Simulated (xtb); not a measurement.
# GFN2-xTB run of C3H2F4 (SMILES FC1C(F)C1(F)F)

Aim: a structure relaxation of C3H2F4. 

The calculation is run with xtb 6.7.1 later snapshot.

1 further run of the same task is left out (set aside as unsound or not needed).

## (1) The structure to begin with

C3H2F4: 9 atoms, total charge 0, spin state singlet. SMILES: `FC1C(F)C1(F)F`. All atoms were displaced at random from a relaxed shape. The run starts from this shape.

Bond lengths: F1–C2 1.369 Å, C2–C3 1.544 Å, C3–F4 1.554 Å, C2–C5 1.488 Å, C3–C5 1.302 Å, C5–F6 1.288 Å, C5–F7 1.377 Å, C2–H8 1.020 Å, C3–H9 1.146 Å. Some angles: F1–C2–C3 115.0°, F1–C2–C5 120.8°, C3–C2–C5 50.8°, C2–C3–F4 113.9°, C2–C3–C5 62.3°, F4–C3–C5 120.3°, C2–C5–C3 66.8°, C2–C5–F6 118.7°, C2–C5–F7 113.2°, C3–C5–F6 118.9°.

## (2) A geometry optimisation at GFN2-xTB

The input, xtb.inp:

```
$chrg 0
$spin 0
$opt
   hessian=swart
$end
```

The input, struc.xyz:

```xyz
9

F     -0.917110    -0.428120     1.753090
C      0.087370    -0.423090     0.822900
C     -0.374890    -0.204730    -0.634390
F      0.316830    -1.143850    -1.661800
C      0.297990     0.752780    -0.063710
F     -0.306200     1.855300     0.217540
F      1.621300     0.962720    -0.382710
H      0.929700    -0.987400     0.937060
H     -1.493010    -0.194970    -0.884190
```

The run is started by

```console
$ xtb struc.xyz -I xtb.inp -o tight > run.log 2> xtb.err
```

Output:

```text
* xtb version 6.7.1
[...]
          :  # basis functions                  30          :
[...]
          :  # electrons                        42          :
[...]
          :  Hamiltonian                  GFN2-xTB          :
[...]
          :  net charge                          0          :
          :  unpaired electrons                  0          :
[...]
   *** convergence criteria satisfied after 10 iterations ***
[...]
   *** GEOMETRY OPTIMIZATION CONVERGED AFTER 16 ITERATIONS ***
[...]
   *** convergence criteria satisfied after 3 iterations ***
[...]
         ::                     SUMMARY                     ::
         :::::::::::::::::::::::::::::::::::::::::::::::::::::
         :: total energy             -26.321171615271 Eh    ::
         :: gradient norm              0.000196524342 Eh/a0 ::
         :: HOMO-LUMO gap              9.171729078463 eV    ::
         ::.................................................::
         :: SCC energy               -26.444367771891 Eh    ::
         :: -> isotropic ES            0.046700543432 Eh    ::
         :: -> anisotropic ES          0.002475983443 Eh    ::
         :: -> anisotropic XC         -0.019672397092 Eh    ::
         :: -> dispersion             -0.004172444857 Eh    ::
         :: repulsion energy           0.123196156620 Eh    ::
         :: add. restraining           0.000000000000 Eh    ::
         :: total charge               0.000000000000 e     ::
         :::::::::::::::::::::::::::::::::::::::::::::::::::::
[...]
        21        2.0000           -0.4721260             -12.8472 (HOMO)
        22                         -0.1350711              -3.6755 (LUMO)
[...]
     #   Z          covCN         q      C6AA      α(0)
     1   9          0.784    -0.198    11.212     3.955
     2   6          3.662     0.115    18.944     6.244
     3   6          3.662     0.116    18.942     6.244
     4   9          0.784    -0.198    11.211     3.955
     5   6          3.522     0.326    16.786     6.037
     6   9          0.786    -0.186    11.092     3.934
     7   9          0.786    -0.186    11.091     3.934
     8   1          0.925     0.105     1.741     2.063
     9   1          0.925     0.105     1.741     2.063
[...]
molecular dipole:
                 x           y           z       tot (Debye)
 q only:       -0.181      -0.422       0.028
   full:       -0.200      -0.465       0.031       1.289
molecular quadrupole (traceless):
[...]
          | TOTAL ENERGY              -26.321171615271 Eh   |
          | GRADIENT NORM               0.000196524342 Eh/α |
          | HOMO-LUMO GAP               9.171729078463 eV   |
           -------------------------------------------------
[...]
```

Standard error:

```text
normal termination of xtb
```

Wall time 0.083 s (1 thread of Arm Neoverse V1, shared host).

Step by step:

```
step  energy from the first frame kept (eV)
   0                                 0.0000
   1                                -1.0447
   2                                -1.4345
   3                                -1.5094
   4                                -1.5275
   5                                -1.5473
   6                                -1.5495
   7                                -1.5524
   8                                -1.5528
   9                                -1.5533
  10                                -1.5535
  11                                -1.5537
  12                                -1.5538
  13                                -1.5540
  14                                -1.5540
  15                                -1.5540
```

After the run. Bond lengths: F1–C2 1.349 Å, C2–C3 1.513 Å, C3–F4 1.349 Å, C2–C5 1.504 Å, C3–C5 1.503 Å, C5–F6 1.339 Å, C5–F7 1.339 Å, C2–H8 1.085 Å, C3–H9 1.085 Å. Some angles: F1–C2–C3 118.2°, F1–C2–C5 120.0°, C3–C2–C5 59.8°, C2–C3–F4 118.3°, C2–C3–C5 59.8°, F4–C3–C5 120.0°, C2–C5–C3 60.4°, C2–C5–F6 121.4°, C2–C5–F7 118.5°, C3–C5–F6 118.5°.

## (3) What came out

Level: GFN2-xTB.

```
                      quantity          value
       total energy at the end   -26.32117 Eh
                 dipole moment         1.29 D
                   HOMO energy      -12.85 eV
                   LUMO energy       -3.68 eV
                 HOMO–LUMO gap        9.17 eV
             dispersion energy  -10.95 kJ/mol
mean polarisability (D4 model)     38.4 bohr³
```

What this shows: At the final geometry: Bond lengths: F1–C2 1.349 Å, C2–C3 1.513 Å, C3–F4 1.349 Å, C2–C5 1.504 Å, C3–C5 1.503 Å, C5–F6 1.339 Å, C5–F7 1.339 Å, C2–H8 1.085 Å, C3–H9 1.085 Å. Some angles: F1–C2–C3 118.2°, F1–C2–C5 120.0°, C3–C2–C5 59.8°, C2–C3–F4 118.3°, C2–C3–C5 59.8°, F4–C3–C5 120.0°, C2–C5–C3 60.4°, C2–C5–F6 121.4°, C2–C5–F7 118.5°, C3–C5–F6 118.5°. The optimisation took 16 steps and changed the energy by -1.554 eV.
